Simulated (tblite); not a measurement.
# GFN1-xTB run of CH4BFO (SMILES CB(O)F)

Aim: the vertical electron affinity of CH4BFO at GFN1-xTB, from 2 runs. Input form: a Python script.

The calculation is run with tblite 0.8.0.

32 further runs of the same task are left out: 32 set aside as unsound or not needed.

**1. The system as given**

CH4BFO: 8 atoms, total charge 0, spin state singlet. As SMILES, `CB(O)F`. The shape is that of a PBE0-D4/def2-TZVP optimisation. This is one conformer, not always the lowest.

Bond lengths: C1–B2 1.558 Å, B2–O3 1.353 Å, B2–F4 1.343 Å, C1–H5 1.094 Å, C1–H6 1.090 Å, C1–H7 1.094 Å, O3–H8 0.962 Å. Angles: C1–B2–O3 122.1°, C1–B2–F4 119.9°, O3–B2–F4 118.0°, B2–C1–H5 110.3°, B2–C1–H6 112.6°, B2–C1–H7 110.2°, B2–O3–H8 112.8°, H5–C1–H6 108.7°, H5–C1–H7 106.1°, H6–C1–H7 108.7°.

**2. Energy and forces at GFN1-xTB**

Input file geom.xyz:

```xyz
8

C     -0.375600     0.897500    -0.278300
B      0.324600    -0.465700     0.003700
O     -0.051000    -1.270300     1.024700
F      1.335700    -0.873300    -0.779900
H     -0.786300     0.909700    -1.292400
H     -1.178800     1.109000     0.426900
H      0.352700     1.713000    -0.235500
H      0.471000    -2.077000     1.075000
```

Input file calc.py:

```python
"""GFN1-xTB energy and gradient"""
import json
import numpy as np
from tblite.interface import Calculator
from tblite.interface import symbols_to_numbers

symbols = list(map(str, np.loadtxt("geom.xyz", skiprows=2, usecols=0, dtype=str, ndmin=1)))
numbers = np.array(symbols_to_numbers(symbols))
positions = np.loadtxt("geom.xyz", skiprows=2, usecols=(1, 2, 3), ndmin=2) / 0.529177210903

calculator = Calculator("GFN1-xTB", numbers, positions, charge=0, uhf=0)
calculator.set("verbosity", 0)
calculator.set("accuracy", 0.1)
calculator.add("spin-polarization", 1.0)
result = calculator.singlepoint()

print(f"Total energy: {result.get('energy') * 627.5095:.8f} kcal/mol")
eps = np.atleast_2d(result.get("orbital-energies")) * 27.211386
occ = np.atleast_2d(result.get("orbital-occupations"))
filled = occ.sum(axis=0) if eps.shape[0] == 1 else occ[0]
homo = np.nonzero(filled > 0.5)[0].max()
print(f"HOMO {eps[0, homo]:.4f} eV")
if homo + 1 < eps.shape[1]:
    print(f"LUMO {eps[0, homo + 1]:.4f} eV, gap {eps[0, homo + 1] - eps[0, homo]:.4f} eV")
mu = result.get("dipole") * 2.541746
print(f"|mu|: {np.linalg.norm(mu):.4f} D, components " + " ".join(f"{c:.4f}" for c in mu))
q = result.get("charges")
g = result.get("gradient")
print("atom     charge      dE/dx        dE/dy        dE/dz   (Eh/bohr)")
for i, s in enumerate(symbols):
    print(f"{s:<2}{i + 1:<3} {q[i]:9.4f} {g[i, 0]:12.7f} {g[i, 1]:12.7f} {g[i, 2]:12.7f}")
print(f"gradient norm {np.linalg.norm(g):.6f} Eh/bohr")
out = {k: np.asarray(result.get(k)).tolist() for k in ("energy", "gradient", "charges", "dipole", "orbital-energies", "orbital-occupations")}
out.update(symbols=symbols, positions=(positions * 0.529177210903).tolist())
json.dump(out, open("results.json", "w"))
```

Command:

```sh
$ python calc.py
```

Log:

```text
Total energy: -9808.18538381 kcal/mol
HOMO -12.9813 eV
LUMO -5.3827 eV, gap 7.5986 eV
|mu|: 0.6453 D, components 0.1436 -0.5652 0.2761
atom     charge      dE/dx        dE/dy        dE/dz   (Eh/bohr)
C 1     -0.1942   -0.0020130   -0.0033611    0.0046979
B 2      0.5751    0.0123205   -0.0036589   -0.0105602
O 3     -0.5552   -0.0066614    0.0006406    0.0067406
F 4     -0.3348   -0.0056870    0.0032890    0.0036551
H 5      0.0492    0.0000182    0.0001563   -0.0022146
H 6      0.0468   -0.0013648    0.0011706    0.0005996
H 7      0.0493    0.0016507    0.0013150   -0.0006882
H 8      0.3637    0.0017368    0.0004484   -0.0022302
gradient norm 0.021966 Eh/bohr
```

Run time: 0.17 s. Hardware: 1 thread of Intel Xeon at 2.70GHz, shared host.

**3. The doublet anion**

Input file molecule.xyz:

```xyz
8

C     -0.375600     0.897500    -0.278300
B      0.324600    -0.465700     0.003700
O     -0.051000    -1.270300     1.024700
F      1.335700    -0.873300    -0.779900
H     -0.786300     0.909700    -1.292400
H     -1.178800     1.109000     0.426900
H      0.352700     1.713000    -0.235500
H      0.471000    -2.077000     1.075000
```

Input file run.py:

```python
import json
import numpy as np
from tblite.interface import Calculator
from tblite.interface import symbols_to_numbers

symbols = list(map(str, np.loadtxt("molecule.xyz", skiprows=2, usecols=0, dtype=str, ndmin=1)))
numbers = np.array(symbols_to_numbers(symbols))
positions = np.loadtxt("molecule.xyz", skiprows=2, usecols=(1, 2, 3), ndmin=2) / 0.5291772

tb = Calculator("GFN1-xTB", numbers, positions, charge=-1, uhf=1)
tb.set("accuracy", 0.1)
tb.add("spin-polarization", 1.0)
wfn = tb.singlepoint()

print(f"E(total): {wfn.get('energy') * 2625.4996:.8f} kJ/mol")
eps = np.atleast_2d(wfn.get("orbital-energies")) * 27.211386
occ = np.atleast_2d(wfn.get("orbital-occupations"))
filled = occ.sum(axis=0) if eps.shape[0] == 1 else occ[0]
homo = np.nonzero(filled > 0.5)[0].max()
print(f"HOMO {eps[0, homo]:.4f} eV")
if homo + 1 < eps.shape[1]:
    print(f"LUMO {eps[0, homo + 1]:.4f} eV, gap {eps[0, homo + 1] - eps[0, homo]:.4f} eV")
mu = wfn.get("dipole") * 2.541746
print(f"dipole: {np.linalg.norm(mu):.4f} D, components " + " ".join(f"{c:.4f}" for c in mu))
q = wfn.get("charges")
g = wfn.get("gradient")
print("atom     charge      dE/dx        dE/dy        dE/dz   (Eh/bohr)")
for i, s in enumerate(symbols):
    print(f"{s:<2}{i + 1:<3} {q[i]:9.4f} {g[i, 0]:12.7f} {g[i, 1]:12.7f} {g[i, 2]:12.7f}")
print(f"gradient norm {np.linalg.norm(g):.6f} Eh/bohr")
out = {k: np.asarray(wfn.get(k)).tolist() for k in ("energy", "gradient", "charges", "dipole", "orbital-energies", "orbital-occupations")}
out.update(symbols=symbols, positions=(positions * 0.529177210903).tolist())
json.dump(out, open("results.json", "w"))
```

Command:

```sh
$ python run.py
```

Log:

```text
------------------------------------------------------------
  cycle        total energy    energy error   density error
------------------------------------------------------------
      1     -15.62037942515  -1.5739049E+01   4.9871881E-01
      2     -15.67230084058  -5.1921415E-02   2.8363840E-01
      3     -15.62436797844   4.7932862E-02   1.3068926E-01
      4     -15.67435599104  -4.9988013E-02   7.6011726E-02
      5     -15.67390931782   4.4667322E-04   5.9320351E-02
      6     -15.67581272689  -1.9034091E-03   4.4184265E-02
      7     -15.67684994246  -1.0372156E-03   3.3451381E-02
      8     -15.67750005925  -6.5011679E-04   2.3900434E-02
      9     -15.67835832725  -8.5826800E-04   8.8831236E-04
     10     -15.67835183071   6.4965396E-06   2.0204839E-03
     11     -15.67835882132  -6.9906061E-06   6.9084930E-04
     12     -15.67835961961  -7.9829236E-07   9.4048565E-05
     13     -15.67835954413   7.5475862E-08   2.2460974E-04
     14     -15.67835962016  -7.6027645E-08   1.0036536E-04
     15     -15.67835963264  -1.2477917E-08   5.8215653E-05
     16     -15.67835963888  -6.2458589E-09   2.4517904E-06
     17     -15.67835963888   9.8570041E-12   3.4288559E-06
     18     -15.67835963889  -1.8770763E-11   1.1593909E-06
------------------------------------------------------------

 total:                                   0.007 sec
E(total): -41163.52696057 kJ/mol
HOMO 2.5472 eV
LUMO 2.6814 eV, gap 0.1342 eV
dipole: 1.0462 D, components -0.7918 0.4407 0.5229
atom     charge      dE/dx        dE/dy        dE/dz   (Eh/bohr)
C 1     -0.1536   -0.0012334   -0.0056542    0.0055602
B 2      0.1907    0.0331393   -0.0753700    0.0219303
O 3     -0.6452    0.0305158    0.0765792   -0.0915646
F 4     -0.4526   -0.0733471    0.0310281    0.0556694
H 5     -0.0836    0.0076044   -0.0074279    0.0069071
H 6     -0.0491    0.0018089   -0.0009396   -0.0012077
H 7     -0.0835    0.0001436   -0.0127741    0.0000325
H 8      0.2769    0.0013685   -0.0054415    0.0026729
gradient norm 0.179760 Eh/bohr
```

Wall time 0.19 s (1 thread of Intel Xeon at 2.70GHz, shared host).

**4. What came out**

Level: GFN1-xTB.

| quantity | value |
| --- | --- |
| singlet CH4BFO: total energy | -15.63034 Eh |
| singlet CH4BFO: dipole moment | 0.65 D |
| singlet CH4BFO: HOMO energy | -12.98 eV |
| singlet CH4BFO: LUMO energy | -5.38 eV |
| singlet CH4BFO: HOMO–LUMO gap | 7.60 eV |
| singlet CH4BFO: largest force on an atom | 0.855 eV/Å |
| doublet anion: total energy | -15.67836 Eh |
| doublet anion: HOMO energy (as the program lists it) | 2.55 eV |
| doublet anion: LUMO energy (as the program lists it) | 2.68 eV |
| doublet anion: largest force on an atom | 6.335 eV/Å |
| vertical electron affinity (to the doublet anion) | 1.307 eV |

What this shows: The largest force (singlet CH4BFO) is 0.86 eV/Å: the shape isn't a stationary point for this species at this level. A minimal valence basis can't be trusted even for the sign of an electron affinity. xTB total energies overstate such differences by several eV unless an empirical shift is taken off; none is applied here. Mulliken charges (doublet anion) run from -0.65 on O3 to +0.28 on H8. The HOMO (doublet anion) lies at positive energy, 2.55 eV: the electron is unbound at this level or held by a compact basis; values depend on the basis.
